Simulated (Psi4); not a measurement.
**SiH2Br2 (dibromosilane): wB97X-V/def2-SVP**

Aim: the vertical ionisation energy of SiH2Br2 (dibromosilane) at wB97X-V/def2-SVP, from 2 runs. 

The results are computed with Psi4 1.11.

## 1. The system as given

SiH2Br2 has 5 atoms, charge 0, and is taken as a singlet. As SMILES, `Br[SiH2]Br`. Geometry: relaxed at PBE0-D4/def2-TZVP.

Bond lengths: Br1–Si2 2.207 Å, Si2–Br3 2.207 Å, Si2–H4 1.476 Å, Si2–H5 1.476 Å. Angles: Br1–Si2–Br3 110.8°, Br1–Si2–H4 108.4°, Br1–Si2–H5 108.4°, Br3–Si2–H4 108.4°, Br3–Si2–H5 108.4°, H4–Si2–H5 112.5°.

## 2. A single-point energy at wB97X-V/def2-SVP

Input file input.json:

```json
{
  "schema_name": "qcschema_input",
  "schema_version": 1,
  "molecule": {
    "schema_name": "qcschema_molecule",
    "schema_version": 2,
    "symbols": ["Br", "Si", "Br", "H", "H"],
    "geometry": [-3.16092599, -2.34191869, 0.68466667, 0.29901136, -0.08747542, 0.10333022, -0.55854635, 3.42826555, -1.96911352, 2.0851805, -1.59347376, -1.42052603, 1.33526158, 0.59458343, 2.60164265],
    "molecular_charge": 0,
    "molecular_multiplicity": 1,
    "fix_symmetry": "c1",
    "fix_com": true,
    "fix_orientation": true
  },
  "driver": "energy",
  "model": {
    "method": "wb97x-v",
    "basis": "def2-SVP"
  },
  "keywords": {
    "puream": true,
    "e_convergence": 1e-09,
    "d_convergence": 1e-08,
    "scf_type": "pk",
    "dft_radial_points": 99,
    "dft_spherical_points": 590
  }
}
```

Launch:

```console
$ psi4 --qcschema input.json -n 1 --memory 1600MB
```

stdout:

```text
[...]
  Running in c1 symmetry.
[...]
  Nuclear repulsion =  448.279263033293944
[...]
  Multiplicity = 1
[...]
  Nalpha       = 43
  Nbeta        = 43
[...]
    Number of basis functions: 92
[...]
   @RKS iter   1: -5437.35019107817880   -2.57773e+00   1.94798e-02 ADIIS/DIIS
[...]
   @RKS iter  10: -5437.85760226231105   -5.91172e-11   9.85717e-09 DIIS
[...]
    Orbital Energies [Eh]
    ---------------------
    Doubly Occupied:
       1A   -482.591894     2A   -482.591875     3A    -66.210854
       4A    -62.501288     5A    -62.501272     6A    -56.322746
       7A    -56.322733     8A    -56.320383     9A    -56.320364
      10A    -56.320268    11A    -56.320252    12A     -8.798864
      13A     -8.798851    14A     -6.630272    15A     -6.630260
      16A     -6.621279    17A     -6.621267    18A     -6.620891
      19A     -6.620879    20A     -5.468441    21A     -3.824083
      22A     -3.822045    23A     -3.819231    24A     -2.752462
      25A     -2.752448    26A     -2.749961    27A     -2.749946
      28A     -2.749658    29A     -2.749645    30A     -2.742656
      31A     -2.742651    32A     -2.742643    33A     -2.742639
      34A     -0.932083    35A     -0.905899    36A     -0.667829
[...]
  @RKS Final Energy: -5437.85760226231105
   => Energetics <=
    Nuclear Repulsion Energy =            448.2792630332939439
    One-Electron Energy =               -8460.6118709712245618
    Two-Electron Energy =                2733.2346037299316777
    DFT Exchange-Correlation Energy =    -159.1167373498514053
    Empirical Dispersion Energy =           0.0000000000000000
    VV10 Nonlocal Energy =                  0.3571392955392385
    Total Energy =                      -5437.8576022623110475
[...]
 Multipole Moments:
 ------------------------------------------------------------------------------------
     Multipole            Electronic (a.u.)      Nuclear  (a.u.)        Total (a.u.)
 ------------------------------------------------------------------------------------
 L = 1.  Multiply by 2.5417464519 to convert [e a0] to [Debye]
 Dipole X            :        123.0282628         -122.5749308            0.4533321
 Dipole Y            :        -35.9311742           35.7985939           -0.1325803
 Dipole Z            :         42.4845409          -42.3279000            0.1566409
 Magnitude           :                                                    0.4976182
[...]
```

The result, in JSON:

```text
{
 "driver": "energy",
 "model": {
  "method": "wb97x-v",
  "basis": "def2-SVP"
 },
 "success": true,
 "return_result": -5437.857602262311,
 "properties": {
  "calcinfo_nbasis": 92,
  "calcinfo_nmo": 92,
  "calcinfo_nalpha": 43,
  "calcinfo_nbeta": 43,
  "calcinfo_natom": 5,
  "nuclear_repulsion_energy": 448.27926303329394,
  "return_energy": -5437.857602262311,
  "scf_one_electron_energy": -8460.611870971225,
  "scf_two_electron_energy": 2733.2346037299317,
  "scf_vv10_energy": 0.35713929553923845,
  "scf_xc_energy": -159.1167373498514,
  "scf_dipole_moment": [0.45333205889282624, -0.13258027565762376, 0.1566408703627573],
  "scf_total_energy": -5437.857602262311,
  "scf_iterations": 10
 }
}
```

Wall time 66 s (1 thread of Intel Xeon Platinum 8259CL at 2.50GHz (Skylake/Cascade Lake), shared host); peak memory 0.9 GiB.

## 3. The doublet cation, same level

Input file input.inp:

```
memory 1.6 GB

molecule system {
  1 2
  Br    -1.672690    -1.239290     0.362310
  Si     0.158230    -0.046290     0.054680
  Br    -0.295570     1.814160    -1.042010
  H      1.103430    -0.843230    -0.751710
  H      0.706590     0.314640     1.376730
  symmetry c1
  no_reorient
  no_com
}

set {
  basis def2-SVP
  reference uks
  puream true
  e_convergence 1e-09
  d_convergence 1e-08
  scf_type pk
  dft_radial_points 99
  dft_spherical_points 590
  maxiter 100
}

e_tot, wfn = energy("wb97x-v", return_wfn=True)
```

Launch:

```console
$ psi4 input.inp input.out -n 1
```

input.out:

```text
[...]
  Running in c1 symmetry.
[...]
  Nuclear repulsion =  448.279262821226382
[...]
  Multiplicity = 2
[...]
  Nalpha       = 43
  Nbeta        = 42
[...]
    Number of basis functions: 92
[...]
   @UKS iter   1: -5436.95462540115386   -2.18217e+00   1.91264e-02 DIIS/ADIIS
[...]
   @UKS iter  18: -5437.44948089977333   -4.36557e-11   4.01095e-09 DIIS
[...]
   @S^2 Observed:                7.560063479E-01
[...]
    Orbital Energies [Eh]
    ---------------------
    Alpha Occupied:
       1A   -482.839287     2A   -482.839059     3A    -66.429628
       4A    -62.747799     5A    -62.747572     6A    -56.569195
       7A    -56.568959     8A    -56.568623     9A    -56.568400
      10A    -56.566049    11A    -56.565824    12A     -9.045613
      13A     -9.045384    14A     -6.874351    15A     -6.874135
      16A     -6.873822    17A     -6.873569    18A     -6.864715
      19A     -6.864496    20A     -5.689521    21A     -4.044756
      22A     -4.042886    23A     -4.040529    24A     -2.999099
      25A     -2.998865    26A     -2.998858    27A     -2.998622
      28A     -2.992206    29A     -2.991994    30A     -2.991364
      31A     -2.991125    32A     -2.989442    33A     -2.989218
      34A     -1.170782    35A     -1.146560    36A     -0.896081
[...]
  @UKS Final Energy: -5437.44948089977333
   => Energetics <=
    Nuclear Repulsion Energy =            448.2792628212263821
    One-Electron Energy =               -8440.0828475695925590
    Two-Electron Energy =                2712.9419236952176107
    DFT Exchange-Correlation Energy =    -158.9424215971315562
    Empirical Dispersion Energy =           0.0000000000000000
    VV10 Nonlocal Energy =                  0.3546017505066577
    Total Energy =                      -5437.4494808997724249
[...]
 Multipole Moments:
 ------------------------------------------------------------------------------------
     Multipole            Electronic (a.u.)      Nuclear  (a.u.)        Total (a.u.)
 ------------------------------------------------------------------------------------
 L = 1.  Multiply by 2.5417464519 to convert [e a0] to [Debye]
 Dipole X            :        122.0918506         -122.5749308           -0.4830802
 Dipole Y            :        -35.6551410           35.7985938            0.1434528
 Dipole Z            :         42.1597926          -42.3278999           -0.1681073
 Magnitude           :                                                    0.5312300
[...]
```

Wall time 1.9 min (1 thread of Intel Xeon Platinum 8259CL at 2.50GHz (Skylake/Cascade Lake), shared host); peak memory 0.91 GiB.

## 4. Outcome

Level: wB97X-V/def2-SVP.

| quantity | value |
| --- | --- |
| singlet SiH2Br2: total energy | -5437.85760 Eh |
| singlet SiH2Br2: dipole moment | 1.26 D |
| singlet SiH2Br2: HOMO energy | -10.87 eV |
| singlet SiH2Br2: LUMO energy | 1.88 eV |
| singlet SiH2Br2: HOMO–LUMO gap | 12.74 eV |
| doublet cation: total energy | -5437.44948 Eh |
| doublet cation: HOMO energy (highest over α and β) | -15.79 eV |
| doublet cation: LUMO energy (lowest over α and β) | -11.33 eV |
| doublet cation: ⟨S²⟩ | 0.756 |
| vertical ionisation energy (to the doublet cation) | 11.106 eV |

The vertical ionisation energy comes to 11.11 eV (256 kcal/mol). The negative HOMO energy of the first species, 10.87 eV, lies 0.24 eV below that difference.
